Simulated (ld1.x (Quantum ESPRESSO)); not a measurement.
# Pseudopotential generation for radon: TM semilocal, LDA (PZ)

Aim: build the potential from the settings below, then test how well it stands in for the atom: other configurations, scattering, ghost states and the plane-wave cutoff that it needs.

Method: ld1.x (Quantum ESPRESSO) 7.5, LDA (PZ), scalar-relativistic.

5 further runs of the same task are left out: 5 that didn't finish.

**1. The design**

Typed settings, in words:

```json
{
  "element": "radon (Rn, Z = 86)",
  "type": "norm-conserving Troullier–Martins (semilocal form)",
  "frozen core": "[Xe] 4f14",
  "valence charge": "18",
  "reference configuration": "5d10 6s2 6p6",
  "partial waves": "6s (bound): rc 1.54 bohr; 5d (bound): rc 1.60 bohr; 6p (bound): rc 2.00 bohr",
  "local potential": "the p channel",
  "core correction": "not asked for"
}
```

The nodes and maxima of the atom's own shells, from an earlier all-electron run, set the scale for the radii.

All-electron outer shells of the reference configuration (LDA (PZ), scalar-relativistic, ld1.x):

```tsv
shell	level (eV)	outermost node (bohr)	outermost maximum (bohr)
5s	-201.85	0.42	0.72
5p	-127.86	0.45	0.81
5d	-46.39	0.48	0.94
6s	-22.17	0.90	1.64
6p	-7.90	1.04	2.06
```

**2. The generation run**

Input file Rn.in:

```
 &input
   title='Rn', zed=86., rel=1, dft='PZ', iswitch=3,
   config='[Xe] 4f14 5d10 6s2 6p6',
   nld=3, rlderiv=2.20, eminld=-5.0, emaxld=5.0, deld=0.02
 /
 &inputp
   pseudotype=1, tm=.true., lloc=1,
   nlcc=.false.,
   file_pseudopw='Rn.pp', file_wfcaegen='ae.wfc', file_wfcncgen='nc.wfc'
 /
3
6S  1  0   2.00   0.00  1.54  1.54  0.0
5D  3  2  10.00   0.00  1.60  1.60  0.0
6P  2  1   6.00   0.00  2.00  2.00  0.0
 &test
   configts(1)='5d10 6s2 6p6'
 /
```

Run with:

```console
$ ld1.x < Rn.in > Rn.out
```

The output, Rn.out (without the banner and most projector matrices):

```text
     Program LD1 v.7.5
     --------------------------- All-electron run ----------------------------

     Rn
     scalar relativistic calculation

     atomic number is 86.00
     dft =PZ   lsd =0 sic =0 latt =0  beta=0.20 tr2=1.0E-14
     Exchange-correlation= PZ
                           (   1   1   0   0   0   0   0)
     mesh =1285 r(mesh) =  99.05277 a.u. xmin = -7.00 dx = 0.01250
     1 Ry =  13.60569312 eV, c = 137.03599908

     n l     nl                  e(Ry)          e(Ha)          e(eV)
     1 0     1S 1( 2.00)     -7245.3001     -3622.6501    -98577.3301
     2 0     2S 1( 2.00)     -1319.4306      -659.7153    -17951.7683
     2 1     2P 1( 6.00)     -1118.7788      -559.3894    -15221.7605
     3 0     3S 1( 2.00)      -323.5655      -161.7828     -4402.3335
     3 1     3P 1( 6.00)      -266.8615      -133.4307     -3630.8353
     4 0     4S 1( 2.00)       -77.0780       -38.5390     -1048.6996
     4 1     4P 1( 6.00)       -58.5165       -29.2582      -796.1569
     3 2     3D 1(10.00)      -212.5727      -106.2863     -2892.1988
     5 0     5S 1( 2.00)       -14.8354        -7.4177      -201.8461
     5 1     5P 1( 6.00)        -9.3973        -4.6987      -127.8573
     4 2     4D 1(10.00)       -38.1578       -19.0789      -519.1636
     4 3     4F 1(14.00)       -15.9519        -7.9759      -217.0361
     5 2     5D 1(10.00)        -3.4098        -1.7049       -46.3928
     6 0     6S 1( 2.00)        -1.6297        -0.8148       -22.1730
     6 1     6P 1( 6.00)        -0.5804        -0.2902        -7.8964

     final scf error:  8.8E-15 reached in  26 iterations

     Etot =  -47088.744520 Ry,  -23544.372260 Ha, -640675.007483 eV

     Ekin =   54029.007421 Ry,   27014.503711 Ha,  735102.094715 eV
     Encl = -118205.602175 Ry,  -59102.801087 Ha,-1608269.148605 eV
     Eh   =   17902.680673 Ry,    8951.340336 Ha,  243578.379313 eV
     Exc  =    -814.830439 Ry,    -407.415220 Ha,  -11086.332906 eV

     normalization and overlap integrals

     s(1S/1S) =  1.000000  <r> =   0.0150  <r2> =    0.0003  r(max) =   0.0092
     s(2S/2S) =  1.000000  <r> =   0.0633  <r2> =    0.0048  r(max) =   0.0534
     s(2P/2P) =  1.000000  <r> =   0.0580  <r2> =    0.0041  r(max) =   0.0449
     s(3S/3S) =  1.000000  <r> =   0.1632  <r2> =    0.0305  r(max) =   0.1508
     s(3P/3P) =  1.000000  <r> =   0.1660  <r2> =    0.0320  r(max) =   0.1527
     s(4S/4S) =  1.000000  <r> =   0.3568  <r2> =    0.1436  r(max) =   0.3356
     s(4P/4P) =  1.000000  <r> =   0.3819  <r2> =    0.1657  r(max) =   0.3572
     s(3D/3D) =  1.000000  <r> =   0.1506  <r2> =    0.0265  r(max) =   0.1235
     s(5S/5S) =  1.000000  <r> =   0.7680  <r2> =    0.6600  r(max) =   0.7194
     s(5P/5P) =  1.000000  <r> =   0.8704  <r2> =    0.8521  r(max) =   0.8051
     s(4D/4D) =  1.000000  <r> =   0.3990  <r2> =    0.1834  r(max) =   0.3617
     s(4F/4F) =  1.000000  <r> =   0.4072  <r2> =    0.1963  r(max) =   0.3192
     s(5D/5D) =  1.000000  <r> =   1.0773  <r2> =    1.3296  r(max) =   0.9353
     s(6S/6S) =  1.000000  <r> =   1.8578  <r2> =    3.8869  r(max) =   1.6416
     s(6P/6P) =  1.000000  <r> =   2.4763  <r2> =    7.0373  r(max) =   2.0558

     ------------------------ End of All-electron run ------------------------

     --------------------- Generating NC pseudopotential ---------------------

      Generating local pot.: lloc=1, matching radius rcloc =   2.0000

      Wfc   6S  rcut= 1.523  Using Troullier-Martins method

      Wfc   5D  rcut= 1.601  Using Troullier-Martins method

     ------------------- End of pseudopotential generation -------------------

     [... the all-electron block is printed once more ...]


     Computing logarithmic derivative in   2.20212
     Computing logarithmic derivative in   2.20212
     Computing the partial wave expansion
     R is outside the sphere for l=    0 j= 0.00
       no projector for channel:   1
     R is outside the sphere for l=    2 j= 0.00

     ---------------------- Testing the pseudopotential ----------------------

     Rn
     scalar relativistic calculation

     atomic number is 86.00   valence charge is 18.00
     dft =PZ   lsd =0 sic =0 latt =0  beta=0.20 tr2=1.0E-14
     mesh =1285 r(mesh) =  99.05277 xmin = -7.00 dx = 0.01250

     n l     nl             e AE (Ry)        e PS (Ry)    De AE-PS (Ry)
     3 2     5D   1(10.00)       -3.40981       -3.40982        0.00001
     1 0     6S   1( 2.00)       -1.62969       -1.62969        0.00001
     2 1     6P   1( 6.00)       -0.58037       -0.58038        0.00000

     eps = 9.8E-15  iter = 11

     Etot =  -47088.744520 Ry,  -23544.372260 Ha, -640675.007483 eV
     Etotps =  -218.599965 Ry,    -109.299983 Ha,   -2974.204042 eV

     Ekin =     105.555355 Ry,      52.777678 Ha,    1436.153769 eV
     Encl =    -360.103377 Ry,    -180.051688 Ha,   -4899.456039 eV
     Ehrt =     184.194220 Ry,      92.097110 Ha,    2506.090036 eV
     Ecxc =     -20.651065 Ry,     -10.325533 Ha,    -280.972054 eV
     Epseu=    -127.595098 Ry,     -63.797549 Ha,   -1736.019754 eV

     ---------------------- End of pseudopotential test ----------------------
```

It took 2 s on 1 thread, shared host. (Generation and the later configuration tests together.)

Partial waves on a coarse radial grid (AE all-electron, PS pseudo):

```tsv
r (bohr)	6p AE	6p PS
0.100	-0.1408	0.0021
0.200	0.0499	0.0085
0.300	0.2311	0.0194
0.400	0.0860	0.0349
0.500	-0.1480	0.0556
0.600	-0.3087	0.0819
0.700	-0.3557	0.1142
0.800	-0.3071	0.1530
0.900	-0.1974	0.1987
1.000	-0.0575	0.2510
1.100	0.0896	0.3094
1.200	0.2293	0.3725
1.300	0.3536	0.4380
1.400	0.4590	0.5030
1.500	0.5444	0.5641
1.600	0.6108	0.6179
1.700	0.6598	0.6617
1.800	0.6935	0.6938
1.900	0.7142	0.7142
2.000	0.7239	0.7239
2.100	0.7246	0.7246
2.200	0.7179	0.7179
2.300	0.7055	0.7055
2.400	0.6884	0.6884
2.500	0.6680	0.6680
2.600	0.6450	0.6450
```

[end of part 1 of 2]
